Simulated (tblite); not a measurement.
# ZrH2SOF2 (SMILES [OH][Zr]([F])([F])[SH]) at GFN1-xTB

Aim: the response to a field of ZrH2SOF2. Input form: a Python script.

The results are computed with tblite 0.8.0.

5 further runs of the same task are left out: 5 set aside as unsound or not needed.

## (1) Starting point

ZrH2SOF2: 7 atoms, total charge 0, spin state singlet. As SMILES, `[OH][Zr]([F])([F])[SH]`. The coordinates come from a PBE0-D4/def2-TZVP relaxation. This is one conformer, not always the lowest.

Bond lengths: O1–Zr2 1.897 Å, Zr2–F3 1.901 Å, Zr2–F4 1.900 Å, Zr2–S5 2.457 Å, O1–H6 0.954 Å, S5–H7 1.346 Å. Angles: O1–Zr2–F3 111.5°, O1–Zr2–F4 111.5°, O1–Zr2–S5 107.4°, F3–Zr2–F4 107.3°, F3–Zr2–S5 109.6°, F4–Zr2–S5 109.6°, Zr2–O1–H6 167.1°, Zr2–S5–H7 90.8°.

## (2) The response to a field at GFN1-xTB

File start.xyz:

```xyz
7

O     -1.073400     0.353600     0.990400
Zr     0.227100    -0.603700    -0.005500
F      1.599500    -1.286500     1.118000
F     -0.544600    -2.082700    -0.915700
S      1.196600     0.954900    -1.638100
H     -1.750900     0.648300     1.593300
H      0.407100     1.948200    -1.188100
```

File run.py:

```python
import json
import numpy as np
from tblite.interface import Calculator
from tblite.library import ffi
from tblite.interface import symbols_to_numbers

symbols = list(map(str, np.loadtxt("start.xyz", skiprows=2, usecols=0, dtype=str, ndmin=1)))
numbers = np.array(symbols_to_numbers(symbols))
positions = np.loadtxt("start.xyz", skiprows=2, usecols=(1, 2, 3), ndmin=2) / 0.529177210903

def dipole(field):
    calculator = Calculator("GFN1-xTB", numbers, positions, charge=0, uhf=0)
    calculator.set("verbosity", 0)
    calculator.set("accuracy", 0.01)
    calculator.add("electric-field", ffi.new("double[3]", list(field)))
    return calculator.singlepoint()

F = 0.001  # field step, atomic units
wfn = dipole([0.0, 0.0, 0.0])
alpha = np.array([(dipole(F * v).get('dipole') - dipole(-F * v).get('dipole')) / (2 * F) for v in np.eye(3)])
print(f"E = {wfn.get('energy'):.8f} Eh")
print("polarizability tensor (bohr^3)")
for row in alpha:
    print("".join(f"{v:12.4f}" for v in row))
w = np.linalg.eigvalsh((alpha + alpha.T) / 2)
print("principal values", np.round(w, 3), " isotropic %.3f" % w.mean())
out = {k: np.asarray(wfn.get(k)).tolist() for k in ("energy", "gradient", "charges", "dipole", "orbital-energies", "orbital-occupations")}
out.update(symbols=symbols, positions=(positions * 0.529177210903).tolist(), alpha=alpha.tolist())
json.dump(out, open("results.json", "w"))
```

The run is started by

```sh
$ python run.py
```

Output:

```text
E = -21.37727298 Eh
polarizability tensor (bohr^3)
     47.6953      0.5225     -8.9020
      0.5225     57.2523     -7.4695
     -8.9021     -7.4700     51.8068
principal values [39.477 52.646 64.631]  isotropic 52.251
```

It took 0.24 s on 1 thread of Intel Xeon at 2.70GHz, shared host.

## (3) Summary of results

At GFN1-xTB:

| quantity | value |
| --- | --- |
| total energy | -21.37727 Eh |
| dipole moment | 4.11 D |
| HOMO energy | -11.27 eV |
| LUMO energy | -8.86 eV |
| HOMO–LUMO gap | 2.42 eV |
| largest force on an atom | 1.217 eV/Å |
| mean static polarisability | 52.3 bohr³ |

The largest force is 1.22 eV/Å: the shape isn't a stationary point for this species at this level.
